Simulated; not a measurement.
**ScGa4: what a guessed cell relaxes into**

Aim: relax a trial structure of ScGa4 and see where it ends.

Computed with an electronic-structure code (DFT PBE, scalar-relativistic, plane waves, PAW, unless a step's input says otherwise).

**1. The system as given**

The structure is tetragonal, space group P4/mmm (No. 123). The conventional cell has a = 6.066 Å, b = 6.066 Å, c = 2.514 Å, α = 90.00°, β = 90.00°, γ = 90.00°. Sc (site symmetry 4/mmm) has 2 Sc at 2.51 Å as nearest neighbours. Ga (site symmetry m2m) is surrounded by 5 Ga at 2.51 Å.

Structure file:

```
CELL_PARAMETERS angstrom
6.06649 0.00000 0.00000
0.00000 6.06649 0.00000
0.00000 0.00000 2.51360
ATOMIC_POSITIONS crystal
Sc 0.00000 0.00000 0.50000
Ga 0.20704 0.50000 0.00000
Ga 0.79296 0.50000 0.00000
Ga 0.50000 0.20704 0.00000
Ga 0.50000 0.79296 0.00000
```

The cell is invented: 5-connected net of one element, guests in its cages (P4/mmm, No. 123). Its size is a rough estimate.

**2. The guess as it stands, on a coarse mesh**

Input file input.yaml:

```yaml
crystal:
  lattice:
    - [6.0664885, 0.0, 0.0]
    - [0.0, 6.0664885, 0.0]
    - [0.0, 0.0, 2.51360407]
  atoms:
    - { symbol: Sc, position: [0.0, 0.0, 0.5] }
    - { symbol: Ga, position: [0.20704183, 0.5, 0.0] }
    - { symbol: Ga, position: [0.79295817, 0.5, 0.0] }
    - { symbol: Ga, position: [0.5, 0.20704183, 0.0] }
    - { symbol: Ga, position: [0.5, 0.79295817, 0.0] }
basis:
  ecutwfc: 420
kpoints:
  mp_grid: { grid: [4, 4, 6] }
hamiltonian:
  xc: pbe
scf:
  occupations: { method: gaussian, width: 0.1 }
  lower_state_search: "off"
output:
  forces: true
  stress: true
  eigenvalues: true
```

Command:

```bash
$ dft run input.yaml --threads 1 --pin off --max-ram 2560MiB --backend cpu --events-out ev --progress --plain --runs-dir out
```

Standard output, shortened:

```text
[...]
SCF converged after 7 iterations
Free energy (F): -17266.617299 eV
[...]
E sigma→0 (E₀):  -17266.601002 eV
Entropy (-TS):   -0.032592 eV (-6.518 meV/atom)
Fermi energy:    10.614874 eV
[...]
--- Forces (eV/Å), atoms counted from 1 ---
  atom   1  Sc    -0.00000000    -0.00000000     0.00000000
  atom   2  Ga    -0.62780735     0.00000000     0.00000000
  atom   3  Ga     0.62780735     0.00000000     0.00000000
  atom   4  Ga     0.00000000    -0.62780735     0.00000000
  atom   5  Ga     0.00000000     0.62780735     0.00000000
[...]
--- Stress (GPa, compression-positive) ---
        2.158756       0.000000       0.000000
        0.000000       2.158756       0.000000
        0.000000       0.000000      20.935847
  P = ⅓ Tr σ = 8.4178 GPa (84.178 kbar)
--- Band table (eV; the first three rows and the last of 24) ---
[...]
```

Run time: 4.5 s. Hardware: 1 thread of Arm Neoverse V2, shared host; peak memory 0.38 GiB.

From the probe: pressure 8.4 GPa, largest force 0.63 eV/Å, gap on this mesh none (metal). A guess like this is first relaxed loosely on the coarse mesh.

**3. Coarse relaxation**

input.yaml, as its differences from that of step 2:

```diff
@@ -24 +24,6 @@
   eigenvalues: true
+relax:
+  adjacent_minimum: "off"
+  f_tol: 0.04
+  max_steps: 70
+  cell: { stress_tol: 0.4 }
```

Command:

```bash
$ dft run input.yaml --threads 1 --pin off --max-ram 2560MiB --backend cpu --events-out ev --progress --plain --runs-dir out
```

Standard output:

```text
Warning: RAYON_NUM_THREADS=1 ignored (pool sized by the plan → 1); use --threads N
Engine: dft, aarch64-unknown-linux-gnu
Pseudopotentials: kind: paw
Pseudopotential: Sc, paw, valence charge 11, recommended cutoff 420 eV (normal), Sc.paw
Pseudopotential: Ga, paw, valence charge 13, recommended cutoff 420 eV (normal), Ga.paw
Functional definition: PBE
  parameter kappa = 0.804
  parameter beta = 0.06672455060314922
  exchange = pbe_x(kappa = kappa, mu = beta*pi^2/3)
  correlation = pbe_c(beta = beta)
Crystal: 5 atoms, lattice volume = 92.506 Å³
Basis set: ecut = 420 eV, 1773 PW (Γ), exchange–correlation on 90×90×36 points (8 copies of the dense FFT grid, shifted against one another)
Bands: 38, of which v1, the nominal top of the filled ones, is band 32 counted from 1 (31 counted from 0)
Symmetry: 16 space group operations
Space group: P4/mmm (ITA 123), of the structure as read, at distance tolerance 4.5e-5 Å
k-points: 24 of 96
Non-local potential: Sc, projectors of the file, l = 0: 3, l = 1: 2, l = 2: 3, l = 3: 1
Non-local potential: Ga, projectors of the file, l = 0: 2, l = 1: 2, l = 2: 3, l = 3: 1
PAW form: soft (Blöchl's): semilocal exchange-correlation on the pseudo side does not see the compensation charge
PAW one-centre angular grid: Sc, 590 points (default); XC on 64 Gauss nodes
PAW one-centre angular grid: Ga, 590 points (default); XC on 64 Gauss nodes
Initial density: superposition of atomic densities (neutral atoms: chi_scale 0, normalization atom), corrected by the library's trained network
Initial wavefunctions: pseudopotential atomic-orbital guess
Functional: x = pbe(κ = 0.804, μ = 0.2195149727645171), c = pbe(β = 0.06672455060314922)
SCF iter   1: F=—  HF=-17266.623483 eV  |F-HF|=—  |Δ(HF+E_count)|=         —  Δρ=6.36e-3  dr2=7.67e-2  ethr=1.77e-3  ⟨swp⟩=5.8  Hψ=3811  notcnv=0
preconditioner: auto → Kerker (q_TF=auto, 2.559 Å⁻¹)  [metal: Δε(μ)=0.007 eV  Ē_g=15.587 eV  σ=0.100 eV  W_gap=0.04  n_scr=22 (ndim 8)  ℏωp=30.2 eV  f_vac=0.000  D(μ)=6.30/eV (n_scr^D=78)]
SCF iter   2: F=—  HF=-17266.618096 eV  |F-HF|=—  |Δ(HF+E_count)|=   5.39e-3  Δρ=2.82e-3  dr2=1.15e-2  ethr=1.22e-4  ⟨swp⟩=1.0  Hψ=1104  notcnv=0
SCF iter   3: F=—  HF=-17266.617360 eV  |F-HF|=—  |Δ(HF+E_count)|=   7.36e-4  Δρ=6.06e-4  dr2=3.76e-4  ethr=1.83e-5  ⟨swp⟩=1.5  Hψ=900  notcnv=0
SCF iter   4: F=—  HF=-17266.617433 eV  |F-HF|=—  |Δ(HF+E_count)|=   7.37e-5  Δρ=3.90e-4  dr2=1.10e-4  ethr=5.97e-7  ⟨swp⟩=2.0  Hψ=1552  notcnv=0
SCF iter   5: F=—  HF=-17266.617327 eV  |F-HF|=—  |Δ(HF+E_count)|=   1.06e-4  Δρ=8.97e-5  dr2=1.15e-5  ethr=1.75e-7  ⟨swp⟩=2.0  Hψ=1549  notcnv=0
SCF iter   6: F=—  HF=-17266.617299 eV  |F-HF|=—  |Δ(HF+E_count)|=   2.88e-5  Δρ=3.42e-5  dr2=1.47e-6  ethr=1.82e-8  ⟨swp⟩=2.1  Hψ=1321  notcnv=0
SCF iter   7: F=-17266.617299 eV  HF=-17266.617299 eV  |F-HF|=1.55e-8  |Δ(HF+E_count)|=   5.58e-8  Δρ=6.44e-6  dr2=4.74e-8  ethr=1.59e-10  ⟨swp⟩=5.6  Hψ=3677  notcnv=0
SCF 1 converged in 7 iterations: F = -17266.617299 eV  dr2 = 4.74e-8
relax step   1: F+E_penalty+E_count = -17266.61729855 eV  Δ(F+E_penalty+E_count) = +0.000e0 eV  max|allowed force component| = 6.278e-1 eV/Å  Δτ_max = 0.0000 Å  P = +8.418 GPa  Ω = 92.506 Å³  (7 SCF iters, dr2 threshold 1.00e-7 eV, accepted)
Crystal: 5 atoms, lattice volume = 98.079 Å³
Basis set: ecut = 420 eV, 1933 PW (Γ), exchange–correlation on 90×90×36 points (8 copies of the dense FFT grid, shifted against one another)
Initial density: handed on by an earlier stage of this run
Initial wavefunctions: those handed on with the density
iter 1 solved again at ethr=9.38e-4 eV; its pass at ethr=3.10e-3 eV (dr2=5.91e-1 eV) is discarded
SCF iter   1: F=—  HF=-17267.209748 eV  |F-HF|=—  |Δ(HF+E_count)|=         —  Δρ=1.27e-2  dr2=5.92e-1  ethr=9.38e-4  ⟨swp⟩=1.0  Hψ=4421  notcnv=0
preconditioner: auto → Kerker (q_TF=auto, 2.534 Å⁻¹)  [metal: Δε(μ)=0.050 eV  Ē_g=15.549 eV  σ=0.100 eV  W_gap=0.27  n_scr=22 (ndim 8)  ℏωp=29.3 eV  f_vac=0.000  D(μ)=5.10/eV (n_scr^D=42)]
SCF iter   2: F=—  HF=-17267.171765 eV  |F-HF|=—  |Δ(HF+E_count)|=   3.80e-2  Δρ=5.50e-3  dr2=9.56e-2  ethr=9.38e-4  ⟨swp⟩=2.0  Hψ=1045  notcnv=0
SCF iter   3: F=—  HF=-17267.164131 eV  |F-HF|=—  |Δ(HF+E_count)|=   7.63e-3  Δρ=2.39e-3  dr2=7.63e-3  ethr=1.52e-4  ⟨swp⟩=1.7  Hψ=1263  notcnv=0
SCF iter   4: F=—  HF=-17267.162383 eV  |F-HF|=—  |Δ(HF+E_count)|=   1.75e-3  Δρ=1.10e-3  dr2=1.24e-3  ethr=1.21e-5  ⟨swp⟩=2.0  Hψ=1476  notcnv=0
SCF iter   5: F=—  HF=-17267.162059 eV  |F-HF|=—  |Δ(HF+E_count)|=   3.25e-4  Δρ=3.20e-4  dr2=8.82e-5  ethr=1.96e-6  ⟨swp⟩=2.0  Hψ=1646  notcnv=0
SCF iter   6: F=—  HF=-17267.162029 eV  |F-HF|=—  |Δ(HF+E_count)|=   2.98e-5  Δρ=7.00e-5  dr2=5.80e-6  ethr=1.40e-7  ⟨swp⟩=2.1  Hψ=1642  notcnv=0
SCF iter   7: F=—  HF=-17267.162028 eV  |F-HF|=—  |Δ(HF+E_count)|=   1.18e-6  Δρ=2.19e-5  dr2=5.83e-7  ethr=9.21e-9  ⟨swp⟩=2.0  Hψ=1536  notcnv=0
SCF iter   8: F=-17267.162028 eV  HF=-17267.162028 eV  |F-HF|=1.74e-8  |Δ(HF+E_count)|=   1.66e-7  Δρ=5.28e-6  dr2=3.18e-8  ethr=7.94e-10  ⟨swp⟩=5.8  Hψ=3724  notcnv=0
the search or the solves at the SCF's close seem to have found levels that the self-consistency loop had missed (the run counts 4). By its estimate they hold under 1e-12 electrons; where the run keeps them, the occupations were computed again with them
SCF 2 converged in 8 iterations: F = -17267.162028 eV  dr2 = 3.18e-8
relax step   2: F+E_penalty+E_count = -17267.16202777 eV  Δ(F+E_penalty+E_count) = -5.447e-1 eV  max|allowed force component| = 1.771e-1 eV/Å  Δτ_max = 0.0239 Å  P = +3.058 GPa  Ω = 98.079 Å³  energy of the carried Pulay correction = -1.630e-3 eV  (8 SCF iters, dr2 threshold 5.00e-7 eV, accepted)
Crystal: 5 atoms, lattice volume = 100.302 Å³
Basis set: ecut = 420 eV, 1965 PW (Γ), exchange–correlation on 90×90×36 points (8 copies of the dense FFT grid, shifted against one another)
iter 1 solved again at ethr=3.73e-4 eV; its pass at ethr=3.10e-3 eV (dr2=2.35e-1 eV) is discarded
SCF iter   1: F=—  HF=-17267.521472 eV  |F-HF|=—  |Δ(HF+E_count)|=         —  Δρ=8.29e-3  dr2=2.36e-1  ethr=3.73e-4  ⟨swp⟩=1.2  Hψ=4909  notcnv=0
preconditioner: auto → Kerker (q_TF=auto, 2.525 Å⁻¹)  [metal: Δε(μ)=0.037 eV  Ē_g=15.436 eV  σ=0.100 eV  W_gap=0.20  n_scr=30 (ndim 8)  ℏωp=29.0 eV  f_vac=0.000  D(μ)=5.02/eV (n_scr^D=42)]
SCF iter   2: F=—  HF=-17267.505142 eV  |F-HF|=—  |Δ(HF+E_count)|=   1.63e-2  Δρ=3.88e-3  dr2=4.83e-2  ethr=3.73e-4  ⟨swp⟩=1.3  Hψ=924  notcnv=0
SCF iter   3: F=—  HF=-17267.500908 eV  |F-HF|=—  |Δ(HF+E_count)|=   4.23e-3  Δρ=1.10e-3  dr2=1.87e-3  ethr=7.67e-5  ⟨swp⟩=1.5  Hψ=935  notcnv=0
SCF iter   4: F=—  HF=-17267.500849 eV  |F-HF|=—  |Δ(HF+E_count)|=   5.89e-5  Δρ=5.00e-4  dr2=1.55e-4  ethr=2.96e-6  ⟨swp⟩=2.0  Hψ=1607  notcnv=0
SCF iter   5: F=—  HF=-17267.500725 eV  |F-HF|=—  |Δ(HF+E_count)|=   1.25e-4  Δρ=1.26e-4  dr2=1.17e-5  ethr=2.45e-7  ⟨swp⟩=2.5  Hψ=1916  notcnv=0
SCF iter   6: F=—  HF=-17267.500727 eV  |F-HF|=—  |Δ(HF+E_count)|=   1.74e-6  Δρ=3.22e-5  dr2=9.66e-7  ethr=1.85e-8  ⟨swp⟩=2.0  Hψ=1627  notcnv=0
SCF iter   7: F=-17267.500726 eV  HF=-17267.500727 eV  |F-HF|=2.05e-8  |Δ(HF+E_count)|=   2.06e-8  Δρ=9.69e-6  dr2=1.15e-7  ethr=7.94e-10  ⟨swp⟩=6.4  Hψ=4021  notcnv=0
the search or the solves at the SCF's close seem to have found levels that the self-consistency loop had missed (the run counts 2). By its estimate they hold under 1e-12 electrons; where the run keeps them, the occupations were computed again with them
SCF 3 converged in 7 iterations: F = -17267.500726 eV  dr2 = 1.15e-7
relax step   3: F+E_penalty+E_count = -17267.50072648 eV  Δ(F+E_penalty+E_count) = -3.387e-1 eV  max|allowed force component| = 8.509e-2 eV/Å  Δτ_max = 0.0126 Å  P = +0.834 GPa  Ω = 100.302 Å³  energy of the carried Pulay correction = -2.254e-3 eV  (7 SCF iters, dr2 threshold 5.00e-7 eV, accepted)
[... 12 lines left out ...]
relax step   4: F+E_penalty+E_count = -17267.71745045 eV  Δ(F+E_penalty+E_count) = -2.167e-1 eV  max|allowed force component| = 1.442e-1 eV/Å  Δτ_max = 0.0006 Å  P = +0.286 GPa  Ω = 100.989 Å³  energy of the carried Pulay correction = -2.444e-3 eV  (7 SCF iters, dr2 threshold 5.00e-7 eV, accepted)
[... 12 lines left out ...]
relax step   5: F+E_penalty+E_count = -17267.74745974 eV  Δ(F+E_penalty+E_count) = -3.001e-2 eV  max|allowed force component| = 1.850e-1 eV/Å  Δτ_max = 0.0091 Å  P = -0.453 GPa  Ω = 102.050 Å³  energy of the carried Pulay correction = -2.734e-3 eV  (7 SCF iters, dr2 threshold 5.00e-7 eV, accepted)
[... 11 lines left out ...]
relax step   6: F+E_penalty+E_count = -17267.76295608 eV  Δ(F+E_penalty+E_count) = -1.550e-2 eV  max|allowed force component| = 1.067e-2 eV/Å  Δτ_max = 0.0061 Å  P = -0.236 GPa  Ω = 101.517 Å³  energy of the carried Pulay correction = -2.589e-3 eV  (6 SCF iters, dr2 threshold 5.00e-7 eV, accepted)
[... 12 lines left out ...]
relax step   7: F+E_penalty+E_count = -17267.76371211 eV  Δ(F+E_penalty+E_count) = -7.560e-4 eV  max|allowed force component| = 9.613e-3 eV/Å  Δτ_max = 0.0002 Å  P = -0.124 GPa  Ω = 101.357 Å³  energy of the carried Pulay correction = -2.545e-3 eV  (6 SCF iters, dr2 threshold 5.00e-7 eV, accepted)
[... 12 lines left out ...]
relax step   8: F+E_penalty+E_count = -17267.79151051 eV  Δ(F+E_penalty+E_count) = -2.780e-2 eV  max|allowed force component| = 1.080e-2 eV/Å  Δτ_max = 0.0000 Å  P = +0.361 GPa  Ω = 101.357 Å³  stress off target by 1.22e0 GPa  SCF on the basis re-selected at this cell (its energy is not comparable with the rows above)  (7 SCF iters)
[... 13 lines left out ...]
relax step   9: F+E_penalty+E_count = -17267.79478450 eV  Δ(F+E_penalty+E_count) = -3.274e-3 eV  max|allowed force component| = 2.032e-3 eV/Å  Δτ_max = 0.0000 Å  P = +0.126 GPa  Ω = 101.971 Å³  energy of the carried Pulay correction = -1.697e-4 eV  (6 SCF iters, dr2 threshold 5.00e-7 eV, accepted)
iter 1 solved again at ethr=1.35e-8 eV; its pass at ethr=3.10e-3 eV (dr2=8.48e-6 eV) is discarded
SCF iter   1: F=—  HF=-17267.794692 eV  |F-HF|=—  |Δ(HF+E_count)|=         —  Δρ=1.99e-4  dr2=8.70e-7  ethr=1.35e-8  ⟨swp⟩=3.0  Hψ=5841  notcnv=0
preconditioner: auto → Kerker (q_TF=auto, 2.518 Å⁻¹)  [metal: Δε(μ)=0.031 eV  Ē_g=13.623 eV  σ=0.100 eV  W_gap=0.17  n_scr=30 (ndim 8)  ℏωp=27.3 eV  f_vac=0.000  D(μ)=2.54/eV (n_scr^D=10)]
SCF iter   2: F=—  HF=-17267.794858 eV  |F-HF|=—  |Δ(HF+E_count)|=   1.66e-4  Δρ=1.01e-4  dr2=2.39e-7  ethr=1.38e-9  ⟨swp⟩=1.0  Hψ=912  notcnv=0
SCF iter   3: F=—  HF=-17267.794926 eV  |F-HF|=—  |Δ(HF+E_count)|=   6.80e-5  Δρ=1.52e-6  dr2=1.83e-9  ethr=3.79e-10  ⟨swp⟩=1.4  Hψ=921  notcnv=0
iter 4 did not close the SCF: its close was put off for the readings that it lacked (scf_convergence_deferred on its scf_iter line)
SCF iter   4: F=-17267.794926 eV  HF=-17267.794926 eV  |F-HF|=2.56e-9  |Δ(HF+E_count)|=   2.28e-9  Δρ=1.13e-6  dr2=9.24e-10  ethr=2.91e-12  ⟨swp⟩=2.0  Hψ=1574  notcnv=0
iter 5 did not close the SCF: its close was put off for the readings that it lacked (scf_convergence_deferred on its scf_iter line)
SCF iter   5: F=-17267.794926 eV  HF=-17267.794926 eV  |F-HF|=7.28e-12  |Δ(HF+E_count)|=   2.83e-9  Δρ=3.35e-7  dr2=1.54e-10  ethr=1.47e-12  ⟨swp⟩=2.2  Hψ=1516  notcnv=0
SCF iter   6: F=-17267.794926 eV  HF=-17267.794926 eV  |F-HF|=1.82e-11  |Δ(HF+E_count)|=  3.27e-11  Δρ=1.06e-7  dr2=2.34e-11  ethr=1.00e-12  ⟨swp⟩=2.2  Hψ=2621  notcnv=0
SCF 10 converged in 6 iterations: F = -17267.794926 eV  dr2 = 2.34e-11
relax step  10: F+E_penalty+E_count = -17267.79492591 eV  Δ(F+E_penalty+E_count) = -1.414e-4 eV  max|allowed force component| = 2.014e-3 eV/Å  Δτ_max = 0.0000 Å  P = +0.124 GPa  Ω = 101.971 Å³  stress off target by 2.33e-1 GPa  SCF on the basis re-selected at this cell (its energy is not comparable with the rows above)  (6 SCF iters)
basis re-selected at this cell: Δ(F+E_penalty+E_count) = -1.414e-4 eV, ΔP = -0.002 GPa vs the last step (what re-selecting the basis moved, of the pressure what is left beyond the Pulay correction that the steps carried, after the strain that the cell walked since its last selection, with what the two solves' SCF thresholds leave and, on support functions, any second-order correction that the steps lacked; it is no measure of the basis error at this ecutwfc). This SCF's stress stands 2.33e-1 GPa from its target on what of the cell is left free (relax.cell.stress_tol is 4.00e-1 GPa) and its largest allowed force component is 2.01e-3 eV/Å (relax.f_tol is 4.00e-2 eV/Å): within both
SCF converged after 6 iterations
Free energy (F): -17267.794926 eV
Harris-Foulkes:  -17267.794926 eV  (|F-HF|=1.82e-11)
Internal energy: -17267.782228 eV  (E = F + TS)
E sigma→0 (E₀):  -17267.788577 eV
Entropy (-TS):   -0.012698 eV (-2.540 meV/atom)
Fermi energy:    9.523002 eV
--- Per-component energies (eV) ---
  E_band       = -336.130325
  E_kinetic    = 721.476894
  E_local      = -8588.617061  (includes V_loc(G=0)·N_el)
  E_nonlocal   = 1773.195254
  E_hartree    = 3931.176991
  E_xc         = -382.072540
  E_vxc        = -362.481379  (∫ρ·V_xc dr)
  E_paw        = -8899.696161  (= ΣΔE_a)
  E_vpaw       = -1742.057685  (= ΣTr[D̂ρ^β])
  E_aug_tail   = -0.000394  (compensation charges beyond the density's cutoff)
  E_ewald      = -5823.245210
  E_smearing   = -0.012698  (= −TS)
  E_closure    = 0.000000  (closes the sum)
  Σ components = -17267.794926   (vs F -17267.794926, Δ=0.00e0)
--- Forces (eV/Å), atoms counted from 1 ---
  atom   1  Sc    -0.00000000     0.00000000     0.00000000
  atom   2  Ga    -0.00201381     0.00000000     0.00000000
  atom   3  Ga     0.00201381     0.00000000     0.00000000
  atom   4  Ga     0.00000000    -0.00201381     0.00000000
  atom   5  Ga     0.00000000     0.00201381     0.00000000
  max |Σ_I F_I| component: 6.94e-18 eV/Å
--- Stress (GPa, compression-positive) ---
        0.068917       0.000000       0.000000
        0.000000       0.068917       0.000000
        0.000000       0.000000       0.233005
  P = ⅓ Tr σ = 0.1236 GPa (1.236 kbar)
--- Band table (eV; the first three rows and the last of 24) ---
  k-point 0: bands = ["-40.8255", "-19.5147", "-19.5147", "-19.0401", "-6.0070", "-5.7310", "-5.7310", "-5.6799", "-5.6774", "-5.6665", "-5.6209", "-5.4573", "-5.4390", "-5.4364", "-5.4364", "-5.4347", "-5.4347", "-5.4037", "-5.2712", "-5.2539", "-5.2539", "-5.2420", "-5.2420", "-5.0327", "-1.1251", "2.4200", "3.5577", "3.5577", "5.2522", "7.5944", "8.5313", "9.8225", "9.8225", "11.1082", "11.7136", "12.0121", "12.0121", "12.2379"]
  k-point 1: bands = ["-40.8120", "-19.5018", "-19.5018", "-19.1567", "-5.9970", "-5.7207", "-5.7207", "-5.6634", "-5.6590", "-5.6577", "-5.6455", "-5.4850", "-5.4694", "-5.4637", "-5.4637", "-5.3955", "-5.3955", "-5.3620", "-5.2856", "-5.2677", "-5.2677", "-5.2281", "-5.2281", "-5.0318", "-0.6690", "2.8640", "3.9732", "3.9732", "5.6950", "8.0186", "9.1891", "9.7933", "9.7933", "11.1185", "11.1742", "12.0735", "12.0735", "12.2094"]
  k-point 2: bands = ["-40.7848", "-19.4758", "-19.4758", "-19.3845", "-5.9787", "-5.7329", "-5.7037", "-5.7037", "-5.6563", "-5.6286", "-5.5791", "-5.5403", "-5.5182", "-5.5169", "-5.5169", "-5.3334", "-5.3334", "-5.3142", "-5.2950", "-5.2950", "-5.2803", "-5.1811", "-5.1811", "-5.0301", "0.6450", "4.1461", "5.1390", "5.1390", "6.7468", "7.2631", "9.1955", "9.5065", "9.5065", "10.1131", "11.2864", "11.8817", "11.8873", "11.8873"]
  k-point 23: bands = ["-40.7711", "-19.4956", "-19.4629", "-19.4629", "-5.8816", "-5.7708", "-5.7708", "-5.6669", "-5.6669", "-5.6192", "-5.5269", "-5.5269", "-5.5198", "-5.5034", "-5.4217", "-5.4217", "-5.3984", "-5.3735", "-5.2999", "-5.2473", "-5.2081", "-5.2081", "-5.2072", "-5.0429", "3.2214", "3.6977", "3.6977", "6.7563", "6.8934", "6.8934", "7.6779", "10.1250", "10.1250", "10.1361", "10.7897", "11.1681", "11.1681", "11.2731"]
--- Relaxed structure (8 steps of the walk, 8 accepted, 2 SCFs on fresh bases) ---
  F+E_penalty+E_count = -17267.79492591 eV   max|allowed force component| = 2.014e-3 eV/Å   (the final SCF, on the basis selected at the relaxed cell)
  cell:  # Å, volume = 101.9710 Å³
    - [5.844594207553987, -9.364731551829723e-34, 0.0]
    - [-9.364731551829723e-34, 5.844594207553987, 0.0]
    - [0.0, 0.0, 2.985162198358229]
  atoms:
    - { symbol: Sc, position: [3.6995017744532e-19, -2.8595182797705956e-20, 0.49999999999999994] }
    - { symbol: Ga, position: [0.20157576883577397, 0.5, 0.0] }
    - { symbol: Ga, position: [0.7984242311642261, 0.5, 0.0] }
    - { symbol: Ga, position: [0.5, 0.20157576883577397, 0.0] }
    - { symbol: Ga, position: [0.5, 0.7984242311642261, 0.0] }
```

Wall time 53 s (1 thread of Arm Neoverse V2, shared host); peak memory 0.4 GiB.

Relaxation path:

```csv
step,E - E(step 1) (eV/cell),largest force component (eV/Å),pressure (GPa),volume (Å³)
1,0.0000,0.6278,8.42,92.51
2,-0.5447,0.1771,3.06,98.08
3,-0.8834,0.0851,0.83,100.30
4,-1.1002,0.1442,0.29,100.99
5,-1.1302,0.1850,-0.45,102.05
6,-1.1457,0.0107,-0.24,101.52
7,-1.1464,0.0096,-0.12,101.36
8,-1.1742,0.0108,0.36,101.36
9,-1.1775,0.0020,0.13,101.97
10,-1.1776,0.0020,0.12,101.97
```

Step 1 is the start. Steps 8, 10 each repeat the geometry before them on a plane-wave basis chosen anew, so the energy can jump there without any move.

|  | before | after | change |
| --- | --- | --- | --- |
| a (Å) | 6.066 | 5.845 | -3.7 % |
| b (Å) | 6.066 | 5.845 | -3.7 % |
| c (Å) | 2.514 | 2.985 | +18.8 % |
| volume (Å³/atom) | 18.50 | 20.39 | +10.2 % |
| shortest distance (Å) | 2.512 | 2.356 | -6.2 % |
| space group (0.01 Å) | P4/mmm | P4/mmm | same |

The run keeps the 16 symmetry operations of the start, so it could not have lowered the symmetry.

[end of part 1 of 2]
